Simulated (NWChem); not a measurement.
# imidazole (C$_{3}$H$_{4}$N$_{2}$); SMILES c1c[nH]cn1

Program: NWChem. Medium grid unless said otherwise, to which SCAN and Minnesota functionals are sensitive. All runs use the structure optimised with B3LYP/6-31G* (spherical d). Total energies of different functionals are on different scales.

```csv
level,energy (Ha),highest occupied level (eV),orbital gap (eV),dipole (D)
B3LYP/def2-TZVP,-226.3073,-6.49,6.83,3.76
PBE/def2-TZVP,-226.0336,-5.66,5.26,3.68
PW6B95/def2-TZVP,-226.5903,-6.76,7.45,3.74
BP86/def2-TZVP,-226.3095,-5.75,5.26,3.70
PBE0/def2-TZVP,-226.0427,-6.68,7.30,3.76
r2SCAN0/def2-TZVP,-226.1466,-6.79,7.53,3.80
B97-2/def2-TZVP,-226.2238,-6.43,6.98,3.74
```
